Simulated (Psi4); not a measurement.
**CH3Cl2Pb− (SMILES [CH3][Pb-]([Cl])[Cl]): HF/def2-SVP (core potential)**

What is the energy change on altering one bond length of CH3Cl2Pb− at HF/def2-SVP (core potential)? The job is set up through a Python script.

Program for the calculation: Psi4 1.11.

3 further runs of the same task are left out: 3 set aside as unsound or not needed.

## (1) The molecule

CH3Cl2Pb−: 7 atoms, total charge -1, spin state singlet. As SMILES, `[CH3][Pb-]([Cl])[Cl]`. The shape comes from GFN2-xTB, which is rough for such elements, and wasn't checked as a minimum.

Bond lengths: C1–Pb2 2.401 Å, Pb2–Cl3 2.608 Å, Pb2–Cl4 2.609 Å, C1–H5 1.091 Å, C1–H6 1.085 Å, C1–H7 1.085 Å. Angles: C1–Pb2–Cl3 96.4°, C1–Pb2–Cl4 96.3°, Cl3–Pb2–Cl4 107.3°, Pb2–C1–H5 109.8°, Pb2–C1–H6 112.2°, Pb2–C1–H7 112.6°, H5–C1–H6 107.4°, H5–C1–H7 107.3°, H6–C1–H7 107.3°.

## (2) The energy at HF/def2-SVP (core potential)

File ch3cl2pb.py:

```python
import psi4

psi4.set_memory(1600000000)
psi4.set_num_threads(1)
psi4.set_output_file('output.dat', False)

m = psi4.geometry("""
-1 1
C
Pb 1 2.401028
Cl 2 2.608336 1 96.39054
Cl 2 2.608537 1 96.31221 3 -108.27755
H 1 1.090608 2 109.78694 3 -117.95111
H 1 1.085225 5 107.41968 2 122.24752
H 1 1.08465 6 107.30157 5 -115.11486
symmetry c1
""")

psi4.set_options({
    'puream': True,
    'e_convergence': 1e-09,
    'd_convergence': 1e-08,
    'scf_type': 'pk',
})

e, wfn = psi4.energy("scf/def2-SVP", return_wfn=True)
psi4.oeprop(wfn, "MULLIKEN_CHARGES", "LOWDIN_CHARGES", "QUADRUPOLE", title="SCF")
print(f'total energy {e:.8f} hartree = {e * 27.211386:.5f} eV')
for k, v in sorted(psi4.core.scalar_variables().items()):
    print(f'{k:45s} {v:18.10f}')
```

On the command line:

```sh
python ch3cl2pb.py
```

output.dat:

```text
[...]
    !!!  WARNING: ECP capability is in beta. Please check occupations closely.  !!!
[...]
  Running in c1 symmetry.
[...]
  Nuclear repulsion =  280.760174042339202
[...]
  Multiplicity = 1
[...]
  Nalpha       = 33
  Nbeta        = 33
[...]
    Number of basis functions: 91
[...]
   @RHF iter   1: -1150.10695027281349   -2.32298e+00   5.53575e-03 DIIS/ADIIS
[...]
   @RHF iter  12: -1150.26685640047299   -5.22959e-12   2.59900e-09 DIIS
[...]
    Orbital Energies [Eh]
    ---------------------
    Doubly Occupied:
       1A   -104.549648     2A   -104.549472     3A    -11.054701
       4A    -10.310776     5A    -10.310599     6A     -7.785049
       7A     -7.784875     8A     -7.783675     9A     -7.783575
      10A     -7.783500    11A     -7.783398    12A     -6.009387
      13A     -3.694915    14A     -3.694862    15A     -3.688572
      16A     -0.927339    17A     -0.920129    18A     -0.914564
      19A     -0.909324    20A     -0.909262    21A     -0.833211
      22A     -0.821190    23A     -0.745251    24A     -0.443250
      25A     -0.386992    26A     -0.384653    27A     -0.268257
      28A     -0.255931    29A     -0.248603    30A     -0.238632
      31A     -0.233432    32A     -0.217964    33A     -0.139184
[...]
  @RHF Final Energy: -1150.26685640047299
   => Energetics <=
    Nuclear Repulsion Energy =            280.7601740423392016
    One-Electron Energy =               -2233.3257179892998465
    Two-Electron Energy =                 802.2986875464873719
    Total Energy =                      -1150.2668564004732161
[...]
 Multipole Moments:
 ------------------------------------------------------------------------------------
     Multipole            Electronic (a.u.)      Nuclear  (a.u.)        Total (a.u.)
 ------------------------------------------------------------------------------------
 L = 1.  Multiply by 2.5417464519 to convert [e a0] to [Debye]
 Dipole X            :         44.5510784          -42.9411768            1.6099015
 Dipole Y            :         32.1941338          -31.0328508            1.1612830
 Dipole Z            :         17.4256331          -17.3861707            0.0394624
 Magnitude           :                                                    1.9854265
 L = 2.  Multiply by 1.3450342976 to convert [e a0^2] to [Debye ang]
 Quadrupole XX       :       -361.9947704          305.7360615          -56.2587089
 Quadrupole XY       :        175.7361427         -170.4453016            5.2908411
[...]
  Mulliken Charges: (a.u.)
   Center  Symbol    Alpha    Beta     Spin     Total
       1     C     3.23199  3.23199  0.00000 -0.46398
       2    PB    10.66239 10.66239  0.00000  0.67522
       3    CL     8.81187  8.81187  0.00000 -0.62374
       4    CL     8.81209  8.81209  0.00000 -0.62417
       5     H     0.50553  0.50553  0.00000 -0.01107
       6     H     0.48907  0.48907  0.00000  0.02186
       7     H     0.48706  0.48706  0.00000  0.02588
   Total alpha = 33.00000, Total beta = 33.00000, Total charge = -1.00000
  Lowdin Charges: (a.u.)
[...]
```

The script printed:

```text
total energy -1150.26685640 hartree = -31300.35543 eV
CURRENT ENERGY                                  -1150.2668564005
CURRENT REFERENCE ENERGY                        -1150.2668564005
DD SOLVATION ENERGY                                 0.0000000000
HF KINETIC ENERGY                                1020.9281620314
HF POTENTIAL ENERGY                             -2171.1950184318
HF TOTAL ENERGY                                 -1150.2668564005
HF VIRIAL RATIO                                     2.1266873608
NUCLEAR REPULSION ENERGY                          280.7601740423
ONE-ELECTRON ENERGY                             -2233.3257179893
PCM POLARIZATION ENERGY                             0.0000000000
PE ENERGY                                           0.0000000000
SCF ITERATION ENERGY                            -1150.2668564005
SCF ITERATIONS                                     12.0000000000
SCF TOTAL ENERGY                                -1150.2668564005
TWO-ELECTRON ENERGY                               802.2986875465
```

It took 2.8 s on 1 thread of Intel Xeon 6975P-C (Granite Rapids), shared host; peak memory 0.31 GiB.

## (3) The distorted shape: energy and gradient at HF/def2-SVP (core potential)

File ch3cl2pb.xyz:

```xyz
7
CH3Cl2Pb
C     -0.927192     0.634802    -0.590450
Pb     1.267988     0.638222    -1.563130
Cl     2.152418    -1.460168    -0.291140
Cl     2.141678     2.741822    -0.291910
H     -1.676252     0.491742    -1.370110
H     -1.154762     1.569902    -0.088940
H     -1.166290    -0.797300     0.714840
```

File calc.py:

```python
import psi4

psi4.set_memory('1600 MB')
psi4.set_num_threads(1)
psi4.core.set_output_file('psi4.out', False)

with open('ch3cl2pb.xyz') as f:
    atoms = ''.join(f.readlines()[2:])
geom = psi4.geometry('-1 1\n' + atoms + 'symmetry c1\nno_reorient\nno_com')

psi4.set_options({
    'reference': 'rhf',
    'puream': True,
    'e_convergence': 1e-09,
    'd_convergence': 1e-08,
    'scf_type': 'pk',
})

result, w = psi4.gradient('scf/def2-SVP', return_wfn=True)
print('gradient / Eh bohr^-1')
print(result.np.round(6))
print(f'energy = {w.energy():.10f} Eh')
for k, v in sorted(psi4.core.scalar_variables().items()):
    print(f'{k:45s} {v:18.10f}')
```

On the command line:

```sh
python calc.py
```

psi4.out, cut to the lines that bear on the results:

```text
[...]
    !!!  WARNING: ECP capability is in beta. Please check occupations closely.  !!!
[...]
  Running in c1 symmetry.
[...]
  Nuclear repulsion =  278.309090631606807
[...]
  Multiplicity = 1
[...]
  Nalpha       = 33
  Nbeta        = 33
[...]
    Number of basis functions: 91
[...]
   @RHF iter   1: -1149.93797227098980   -2.43189e+00   5.56258e-03 ADIIS/DIIS
[...]
   @RHF iter  13: -1150.13406662844091   -5.22959e-12   4.09916e-09 DIIS
[...]
  @RHF Final Energy: -1150.13406662844091
   => Energetics <=
    Nuclear Repulsion Energy =            278.3090906316068072
    One-Electron Energy =               -2227.6988403653081150
    Two-Electron Energy =                 799.2556831052605730
    Total Energy =                      -1150.1340666284409053
[...]
 Multipole Moments:
 ------------------------------------------------------------------------------------
     Multipole            Electronic (a.u.)      Nuclear  (a.u.)        Total (a.u.)
 ------------------------------------------------------------------------------------
 L = 1.  Multiply by 2.5417464519 to convert [e a0] to [Debye]
 Dipole X            :       -175.5088759          172.5979694           -2.9109065
 Dipole Y            :        -77.9410196           77.2938766           -0.6471430
 Dipole Z            :         91.6392329          -91.8172949           -0.1780620
 Magnitude           :                                                    2.9872859
[...]
  -Total Gradient:
     Atom            X                  Y                   Z
    ------   -----------------  -----------------  -----------------
       1       -0.007682307384     0.040991147889    -0.032741227826
       2        0.008000941268     0.007950341922     0.002877499483
       3       -0.003029351372    -0.001065113189    -0.001424363149
       4       -0.000416347197    -0.001859426396    -0.004499693926
       5        0.005627875405     0.011379338729    -0.004470501335
       6        0.002291298529     0.002712367778    -0.013127941117
       7       -0.004792109239    -0.060108656729     0.053386227871
[...]
```

The script printed:

```text
gradient / Eh bohr^-1
[[-0.007682  0.040991 -0.032741]
 [ 0.008001  0.00795   0.002877]
 [-0.003029 -0.001065 -0.001424]
 [-0.000416 -0.001859 -0.0045  ]
 [ 0.005628  0.011379 -0.004471]
 [ 0.002291  0.002712 -0.013128]
 [-0.004792 -0.060109  0.053386]]
energy = -1150.1340666284 Eh
CURRENT ENERGY                                  -1150.1340666284
CURRENT REFERENCE ENERGY                        -1150.1340666284
DD SOLVATION ENERGY                                 0.0000000000
HF KINETIC ENERGY                                1020.5275984903
HF POTENTIAL ENERGY                             -2170.6616651187
HF TOTAL ENERGY                                 -1150.1340666284
HF VIRIAL RATIO                                     2.1269994739
NUCLEAR REPULSION ENERGY                          278.3090906316
ONE-ELECTRON ENERGY                             -2227.6988403653
PCM POLARIZATION ENERGY                             0.0000000000
PE ENERGY                                           0.0000000000
SCF ITERATION ENERGY                            -1150.1340666284
SCF ITERATIONS                                     13.0000000000
SCF TOTAL ENERGY                                -1150.1340666284
TWO-ELECTRON ENERGY                               799.2556831053
```

Run time: 5.4 s. Hardware: 1 thread of Intel Xeon 6975P-C (Granite Rapids), shared host; peak memory 0.31 GiB.

## (4) Summary of results

At HF/def2-SVP (core potential):

```
                                                              quantity           value
                                             first shape: total energy  -1150.26686 Eh
                                              first shape: HOMO energy        -3.79 eV
                                              first shape: LUMO energy         6.58 eV
    first shape: HOMO–LUMO gap (to an unbound level, set by the basis)        10.37 eV
                                         distorted shape: total energy  -1150.13407 Eh
                                          distorted shape: HOMO energy        -4.12 eV
                                          distorted shape: LUMO energy         5.72 eV
distorted shape: HOMO–LUMO gap (to an unbound level, set by the basis)         9.84 eV
                             distorted shape: largest force on an atom      4.141 eV/Å
     energy change with the C1–H7 bond stretched from 1.085 to 1.952 Å        3.613 eV
```

**Reading.** With the C1–H7 bond stretched from 1.085 to 1.952 Å the energy rises by 3.61 eV (83 kcal/mol). The first shape isn't relaxed at this level, so the change isn't measured from a minimum.
